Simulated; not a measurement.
# CdSn2Te3: further runs on a relaxed guess, part 4 of 4

The task, for CdSn2Te3: compute bands, density of states and charges, tighten the relaxation, test it by its phonons and repeat the electronic structure at other levels of theory.

DFT PBE, scalar-relativistic, plane waves, PAW.

### 7 Level of theory: LDA

Input file input.yaml:

```yaml
crystal:
  lattice:
    - [3.6818642853, 2.1257253363, 4.0497251102]
    - [-3.6818642853, 2.1257253363, 4.0497251102]
    - [0.0, -4.2514506725, 4.0497251103]
  atoms:
    - { symbol: Cd, position: [0.5, 0.5, 0.5] }
    - { symbol: Sn, position: [0.8355348099, 0.8355348099, 0.8355348099] }
    - { symbol: Sn, position: [0.1644651901, 0.1644651901, 0.1644651901] }
    - { symbol: Te, position: [0.0, 0.3363273862, 0.6636726138] }
    - { symbol: Te, position: [0.3363273862, 0.6636726138, 0.0] }
    - { symbol: Te, position: [0.6636726138, 0.0, 0.3363273862] }
basis:
  ecutwfc: 420
kpoints:
  mp_grid: { grid: [6, 6, 6] }
  band_path:
    path:
      - [[0.0, 0.0, 0.0], [0.5, 0.5, 0.5], [0.64964907, 0.35035093, 0.5]]
      - [[0.5, -0.35035093, 0.35035093], [0.5, 0.0, 0.0], [0.0, 0.0, 0.0], [0.42517546, -0.42517546, 0.0]]
      - [[0.57482454, 0.0, 0.42517546], [0.5, 0.0, 0.5], [0.0, 0.0, 0.0]]
    npoints: 14
hamiltonian:
  xc: lda
scf:
  occupations: { method: gaussian, width: 0.1 }
  n_extra_bands: 15
output:
  forces: true
  stress: true
  eigenvalues: true
  populations: true
  dos: { projected: true, de: 0.02, nscf_kmesh: { grid: [8, 8, 8] } }
  bader: true
  write_density: true
  write_potential: true
  elf: true
  volumetric_format: npy
```

Started as:

```bash
$ dft run input.yaml --threads 1 --pin off --max-ram 2560MiB --backend cpu --events-out ev --progress --plain --runs-dir out
```

Output:

```text
Warning: RAYON_NUM_THREADS=1 ignored (pool sized by the plan → 1); use --threads N
scf.n_extra_bands = 15 over 48 filled bands (N_el = 96.0): the run solves 63 bands
Engine: dft, x86_64-unknown-linux-gnu
Pseudopotentials: kind: paw
Pseudopotential: Cd, paw, valence charge 20, recommended cutoff 420 eV (normal), Cd.paw
Pseudopotential: Sn, paw, valence charge 14, recommended cutoff 420 eV (normal), Sn.paw
Pseudopotential: Te, paw, valence charge 16, recommended cutoff 420 eV (normal), Te.paw
Functional definition: SPW92
  exchange = slater_x
  correlation = pw_c
Crystal: 6 atoms, lattice volume = 190.174 Å³
Basis set: ecut = 420 eV, 3733 PW (Γ)
Bands: 63, of which v1, the nominal top of the filled ones, is band 48 counted from 1 (47 counted from 0)
Symmetry: 6 space group operations
Space group: R32 (ITA 155), of the structure as read, at distance tolerance 5.8e-5 Å
k-points: 32 of 216 (time reversal used)
Non-local potential: Cd, projectors of the file, l = 0: 3, l = 1: 2, l = 2: 2, l = 3: 1
Non-local potential: Sn, projectors of the file, l = 0: 2, l = 1: 2, l = 2: 2, l = 3: 2
Non-local potential: Te, projectors of the file, l = 0: 2, l = 1: 2, l = 2: 2, l = 3: 2
PAW form: soft (Blöchl's): semilocal exchange-correlation on the pseudo side does not see the compensation charge
PAW frozen core: Cd, regenerated for the run's functional, and the local potential with it (the file was generated under x = pbe(κ = 0.804, μ = 0.2195149727645171), c = pbe(β = 0.06672455060314922))
PAW frozen core: Sn, regenerated for the run's functional, and the local potential with it (the file was generated under x = pbe(κ = 0.804, μ = 0.2195149727645171), c = pbe(β = 0.06672455060314922))
PAW frozen core: Te, regenerated for the run's functional, and the local potential with it (the file was generated under x = pbe(κ = 0.804, μ = 0.2195149727645171), c = pbe(β = 0.06672455060314922))
PAW one-centre angular grid: Cd, 590 points (default); XC on 64 Gauss nodes
PAW one-centre angular grid: Sn, 590 points (default); XC on 64 Gauss nodes
PAW one-centre angular grid: Te, 590 points (default); XC on 64 Gauss nodes
Initial density: superposition of atomic densities (neutral atoms: chi_scale 0, normalization atom), corrected by the library's trained network
Initial wavefunctions: pseudopotential atomic-orbital guess
Functional: x = slater, c = lda
SCF iter   1: F=—  HF=-40359.189404 eV  |F-HF|=—  |Δ(HF+E_count)|=         —  Δρ=6.26e-3  dr2=4.78e-2  ethr=1.77e-3  ⟨swp⟩=8.0  Hψ=8689  notcnv=0  defer=94
preconditioner: auto → LDOS  [metal: Δε(μ)=0.049 eV  Ē_g=10.241 eV  σ=0.100 eV  W_gap=0.27  n_scr=50 (ndim 8)  ℏωp=16.6 eV  f_vac=0.029  D(μ)=1.93/eV (n_scr^D=6)  β→1.0]
SCF iter   2: F=—  HF=-40359.187686 eV  |F-HF|=—  |Δ(HF+E_count)|=   1.72e-3  Δρ=4.90e-3  dr2=3.36e-2  ethr=4.98e-5  ⟨swp⟩=2.0  Hψ=4117  notcnv=0  defer=231
SCF iter   3: F=—  HF=-40359.173267 eV  |F-HF|=—  |Δ(HF+E_count)|=   1.44e-2  Δρ=1.17e-3  dr2=1.79e-3  ethr=3.50e-5  ⟨swp⟩=2.1  Hψ=3285  notcnv=0  defer=231
SCF iter   4: F=—  HF=-40359.172696 eV  |F-HF|=—  |Δ(HF+E_count)|=   5.71e-4  Δρ=2.02e-4  dr2=5.09e-5  ethr=1.87e-6  ⟨swp⟩=2.0  Hψ=3350  notcnv=0  defer=187
SCF iter   5: F=—  HF=-40359.172677 eV  |F-HF|=—  |Δ(HF+E_count)|=   1.86e-5  Δρ=2.68e-5  dr2=8.53e-7  ethr=5.30e-8  ⟨swp⟩=2.8  Hψ=3235  notcnv=0  defer=187
SCF iter   6: F=—  HF=-40359.172678 eV  |F-HF|=—  |Δ(HF+E_count)|=   2.86e-7  Δρ=8.87e-6  dr2=1.95e-7  ethr=1.04e-10  ⟨swp⟩=17.8  Hψ=17047  notcnv=0
SCF iter   7: F=-40359.172678 eV  HF=-40359.172678 eV  |F-HF|=8.09e-9  |Δ(HF+E_count)|=   3.50e-8  Δρ=2.43e-6  dr2=1.44e-8  ethr=1.04e-10  ⟨swp⟩=9.3  Hψ=11459  notcnv=0
SCF 1 converged in 7 iterations: F = -40359.172678 eV  dr2 = 1.44e-8
NSCF: frozen V_eff on 101 k-points
NSCF: frozen V_eff on 65 k-points
SCF converged after 7 iterations
Free energy (F): -40359.172678 eV
Harris-Foulkes:  -40359.172678 eV  (|F-HF|=8.09e-9)
Internal energy: -40359.163110 eV  (E = F + TS)
E sigma→0 (E₀):  -40359.167894 eV
Entropy (-TS):   -0.009567 eV (-1.595 meV/atom)
Fermi energy:    8.732705 eV
--- Per-component energies (eV) ---
  E_band       = -1493.261529
  E_kinetic    = 1420.633031
  E_local      = -9410.147029  (includes V_loc(G=0)·N_el)
  E_nonlocal   = -930.433813
  E_hartree    = 5274.581385
  E_xc         = -1304.276769
  E_vxc        = -731.520103  (∫ρ·V_xc dr)
  E_paw        = -25461.851917  (= ΣΔE_a)
  E_vpaw       = -2390.954554  (= ΣTr[D̂ρ^β])
  E_aug_tail   = -0.000547  (compensation charges beyond the density's cutoff)
  E_ewald      = -9951.319800
  E_core_change = 3.652349  (= ΣΔE_core)
  E_smearing   = -0.009567  (= −TS)
  E_closure    = -0.000000  (closes the sum)
  Σ components = -40359.172678   (vs F -40359.172678, Δ=0.00e0)
--- Forces (eV/Å), atoms counted from 1 ---
  atom   1  Cd     0.00000000     0.00000000    -0.00000000
  atom   2  Sn    -0.00000000     0.00000000     0.00021993
  atom   3  Sn    -0.00000000    -0.00000000    -0.00021993
  atom   4  Te    -0.00355072     0.00615003    -0.00000000
  atom   5  Te     0.00710145     0.00000000     0.00000000
  atom   6  Te    -0.00355072    -0.00615003     0.00000000
  max |Σ_I F_I| component: 5.07e-17 eV/Å
--- Stress (GPa, compression-positive) ---
       -3.429676       0.000000       0.000000
        0.000000      -3.429676      -0.000000
        0.000000      -0.000000      -4.248610
  P = ⅓ Tr σ = -3.7027 GPa (-37.027 kbar)
--- Band table (eV; the first three rows and the last of 32) ---
  k-point 0: bands = ["-93.6123", "-54.7577", "-54.7577", "-54.7355", "-27.7794", "-27.7761", "-27.7761", "-27.7748", "-27.7743", "-27.7743", "-27.7703", "-27.7694", "-27.7694", "-27.7515", "-27.7515", "-27.7506", "-27.7505", "-27.7504", "-27.7504", "-12.7630", "-12.7630", "-12.7570", "-12.7570", "-12.7551", "-12.7551", "-12.7473", "-12.7446", "-12.7446", "-12.7277", "-3.4396", "-1.8982", "-1.8982", "0.2473", "0.2473", "0.3073", "0.3973", "0.3973", "1.9417", "2.8673", "5.0554", "5.1828", "5.1828", "5.7636", "5.7636", "5.9677", "6.9195", "7.6434", "7.6434", "7.6499", "9.2955", "9.2955", "11.7955", "11.7955", "12.7217", "13.2705", "13.7180", "14.7687", "14.7687", "15.1094", "15.9007", "16.1075", "16.1075", "18.3326"]
  k-point 1: bands = ["-93.6123", "-54.7577", "-54.7577", "-54.7355", "-27.7792", "-27.7766", "-27.7757", "-27.7748", "-27.7744", "-27.7742", "-27.7703", "-27.7696", "-27.7693", "-27.7515", "-27.7514", "-27.7509", "-27.7508", "-27.7502", "-27.7501", "-12.7638", "-12.7630", "-12.7572", "-12.7563", "-12.7555", "-12.7540", "-12.7467", "-12.7451", "-12.7443", "-12.7281", "-3.3510", "-2.0381", "-1.8545", "0.2392", "0.2503", "0.3044", "0.3651", "0.4106", "1.8901", "2.7977", "4.6564", "4.9671", "5.4899", "5.5664", "6.1356", "6.4160", "6.7705", "7.3639", "7.5137", "8.3639", "9.1336", "10.1176", "11.4968", "11.9504", "12.7045", "13.0500", "13.2489", "14.0416", "14.5924", "15.3771", "15.7195", "16.1625", "16.7317", "17.7732"]
  k-point 2: bands = ["-93.6123", "-54.7577", "-54.7577", "-54.7355", "-27.7787", "-27.7773", "-27.7755", "-27.7748", "-27.7744", "-27.7742", "-27.7702", "-27.7697", "-27.7693", "-27.7515", "-27.7512", "-27.7511", "-27.7510", "-27.7502", "-27.7498", "-12.7649", "-12.7629", "-12.7576", "-12.7560", "-12.7552", "-12.7520", "-12.7462", "-12.7455", "-12.7438", "-12.7289", "-3.1004", "-2.3257", "-1.8443", "0.2287", "0.2571", "0.2987", "0.3221", "0.4115", "1.9239", "2.5161", "4.5040", "4.6679", "5.4465", "5.6924", "6.0756", "6.5331", "7.0526", "7.3094", "8.1750", "9.1701", "9.8477", "10.8546", "11.1918", "11.7522", "11.8985", "12.3215", "13.1292", "13.7036", "14.0711", "14.3353", "15.5869", "16.5659", "16.7939", "17.1405"]
  k-point 31: bands = ["-93.6123", "-54.7577", "-54.7577", "-54.7355", "-27.7776", "-27.7776", "-27.7761", "-27.7745", "-27.7745", "-27.7743", "-27.7699", "-27.7699", "-27.7696", "-27.7515", "-27.7515", "-27.7506", "-27.7505", "-27.7504", "-27.7504", "-12.7620", "-12.7620", "-12.7577", "-12.7577", "-12.7495", "-12.7495", "-12.7473", "-12.7473", "-12.7420", "-12.7335", "-2.4512", "-2.1382", "-2.1382", "0.1558", "0.2437", "0.2437", "0.3631", "0.3631", "0.7907", "1.2210", "3.6723", "4.8992", "4.8992", "6.8929", "6.8929", "8.0847", "8.3559", "8.4394", "8.4394", "10.2597", "10.7450", "11.0048", "11.0048", "11.4959", "11.4959", "12.7850", "13.4577", "13.4577", "13.6306", "15.5666", "15.5666", "15.8369", "15.8369", "16.1474"]
--- Löwdin populations: 6 sites ---
  site symbol       q [e]
     0     Cd     19.0534
     1     Sn     13.8969
     2     Sn     13.8969
     3     Te     16.2687
     4     Te     16.2687
     5     Te     16.2687
  spilling = 0.003613 (of n_electrons = 96.000000)
--- Bader charges: 6 sites ---
  site symbol  charge [e]  shift [e]
     0     Cd      0.4080     0.0000
     1     Sn      0.5892     0.0000
     2     Sn      0.5892     0.0000
     3     Te     -0.5288     0.0000
     4     Te     -0.5288     0.0000
     5     Te     -0.5288     0.0000
  estimated error of the sums over rays = 3.1e-4 e
```

Wall time 3.1 min (1 thread of Intel Xeon at 2.70GHz, shared host); peak memory 0.93 GiB.

Per atom:

```csv
atom,Löwdin electrons,Bader charge (e),Bader volume (Å³)
Cd1,19.05,+0.41,24.9
Sn2,13.90,+0.59,27.3
Sn3,13.90,+0.59,27.3
Te4,16.27,-0.53,36.9
Te5,16.27,-0.53,36.9
Te6,16.27,-0.53,36.9
```

The Löwdin counts miss 0.35 of the 96 electrons, which the atomic orbitals do not span, so they are no charges.

From bands.tsv, the levels nearest the Fermi level at the path's corners, in eV from the Fermi level:

| point | band 45 | band 46 | band 47 | band 48 | band 49 | band 50 | band 51 | band 52 |
| --- | --- | --- | --- | --- | --- | --- | --- | --- |
| Γ | -2.77 | -1.81 | -1.09 | -1.09 | -1.08 | 0.56 | 0.56 | 3.06 |
| T | -0.65 | -0.38 | -0.29 | -0.29 | 1.53 | 2.01 | 2.27 | 2.27 |
| H2 | -1.55 | -0.52 | -0.38 | -0.33 | 0.91 | 1.92 | 2.18 | 2.39 |
| H0 | -1.55 | -0.52 | -0.38 | -0.33 | 0.91 | 1.92 | 2.18 | 2.39 |
| L | -2.30 | -1.99 | -0.94 | 0.18 | 1.33 | 1.44 | 1.79 | 2.30 |
| Γ | -2.77 | -1.81 | -1.09 | -1.09 | -1.08 | 0.56 | 0.56 | 3.06 |
| S0 | -1.43 | -1.34 | -1.07 | -0.71 | 0.34 | 1.85 | 1.89 | 2.35 |
| S2 | -1.43 | -1.34 | -1.07 | -0.71 | 0.34 | 1.85 | 1.89 | 2.35 |
| F | -1.59 | -1.31 | -0.89 | -0.60 | 0.48 | 1.74 | 1.93 | 2.43 |
| Γ | -2.77 | -1.81 | -1.09 | -1.09 | -1.08 | 0.56 | 0.56 | 3.06 |

States per cell in windows of 1 eV, from dos.tsv and pdos.tsv (zero at the Fermi level):

| from | to | total | Cd 5s | Sn 5s | Sn 5p | Te 5p |
| --- | --- | --- | --- | --- | --- | --- |
| -8 | -7 | 1.95 | 0.01 | 1.23 | 0.04 | 0.47 |
| -7 | -6 | 1.99 | 0.01 | 1.32 | 0.04 | 0.37 |
| -6 | -5 | 0.12 | 0.02 | 0.04 | 0.01 | 0.04 |
| -5 | -4 | 2.25 | 0.45 | 0.03 | 0.40 | 1.25 |
| -4 | -3 | 3.60 | 0.12 | 0.10 | 1.01 | 2.22 |
| -3 | -2 | 4.20 | 0.14 | 0.18 | 0.91 | 2.80 |
| -2 | -1 | 4.85 | 0.12 | 0.20 | 0.66 | 3.66 |
| -1 | 0 | 3.05 | 0.08 | 0.29 | 0.37 | 2.18 |
| 0 | 1 | 1.96 | 0.32 | 0.08 | 0.77 | 0.60 |
| 1 | 2 | 3.64 | 0.33 | 0.06 | 1.83 | 0.95 |
| 2 | 3 | 3.74 | 0.14 | 0.03 | 1.90 | 0.96 |
| 3 | 4 | 4.38 | 0.06 | 0.02 | 1.98 | 1.13 |
| 4 | 5 | 3.74 | 0.02 | 0.01 | 0.63 | 0.45 |
| 5 | 6 | 3.53 | 0.02 | 0.01 | 0.23 | 0.21 |

A further 74 or so states lie below the table's range.

Axes a, b and c in the maps are those of this run's conventional cell (a, b, c = 7.364, 7.364, 12.149 Å).

Density in a lattice plane of the grid's cell (edges 7.36 and 12.15 Å, at 0.000 of the third edge), which holds Cd and Sn and Te.

Ten even steps from '0' (0.02 e/Å³) to '9' (26.61 e/Å³):
```
00000100000000
00000000000000
51000000000001
20000000000000
00000000000000
00002200000000
00003400000000
00000000000000
20000000000000
93000000000003
20000000000000
00000000000000
00003400000000
00002200000000
00000000000000
20000000000000
51000000000001
00000000000000
00000100000000
00003510000000
```
Columns run along the first of these edges and rows up along the second, over one cell in 14 and 20 even steps from the bottom left corner. Atoms in the plane (fractional): Cd at (1.00, 0.50), Sn at (1.00, 0.84), Sn at (1.00, 0.16), Te at (0.33, 0.67), Te at (0.34, 0.00), Te at (0.33, 0.33).

ELF in the same plane.

Ten even steps from ' ' (0.00) to '@' (0.92):
```
::::++**--::++**::      ..::
------++******--..    ..----
  ..--::......        ::--..
  ::--::::--::..      ::--::
----==**++++**++..    ..::--
....++++....==**::      ....
  ..**++    ==**--          
....==**++==****..      ....
++--..--++++==::      ....==
@@**::..              ..::**
++--..--++++==::      ....==
....==**++==****..      ....
  ..**++    ==**--          
....++++....==**::      ....
----==**++++**++..    ..::--
  ::--::::--::..      ::--::
  ..--::......        ::--..
------++******--..    ..----
::::++**--::++**::      ..::
  ..**++    --**--          
```
Columns run along the first of these edges and rows up along the second, over one cell in 14 and 20 even steps from the bottom left corner. Atoms in the plane (fractional): Cd at (1.00, 0.50), Sn at (1.00, 0.84), Sn at (1.00, 0.16), Te at (0.33, 0.67), Te at (0.34, 0.00), Te at (0.33, 0.33).

Both are smooth fields of the valence electrons: close to the nuclei they are not physical.

Maxima of ELF outside the ion cores: 0.66 on the Te–Cd line, 1.3 Å from Te; 0.66 beside Te, off the lines to its neighbours, 1.3 Å from Te; 0.65 on the Te–Sn line, 1.3 Å from Te.

### 8 The levels side by side

```csv
level,gap (eV),pressure (GPa),CPU time,against the first
PBE,0.00,0.0,3.4 min,× 1
LDA,0.00,-3.7,3.1 min,× 0.92
```

All at the geometry relaxed with the first.

### 9 Outcome

This closing draws on all 4 parts.

```
                       quantity                           value
                            gap                    none (metal)
      states at the Fermi level            1.86 per eV per cell
                  Bader charges  Cd +0.49, Sn +0.63, Te -0.58 e
             optical modes at Γ                 37i to 100 cm⁻¹
                      gap (LDA)                    none (metal)
states at the Fermi level (LDA)            1.91 per eV per cell
            Bader charges (LDA)  Cd +0.41, Sn +0.59, Te -0.53 e
```

**Reading.** There is no gap at this level. Of the projected weight within 0.25 eV of the Fermi level, the largest part is Te 5p (50 %) and Sn 5p (26 %). Bader charges reach 0.6 e, so charge transfer in this metal is moderate. 1 of the 15 optical modes at Γ is imaginary, down to 37i cm⁻¹: the structure is a saddle point and would distort without enlarging its cell. All levels find a metal. At this fixed cell LDA gives -3.7 GPa, so it would relax to a smaller volume. These runs have no spin-orbit coupling; with Te it would split and shift bands. In a metal such response values depend on mesh and smearing, which were not converged here.
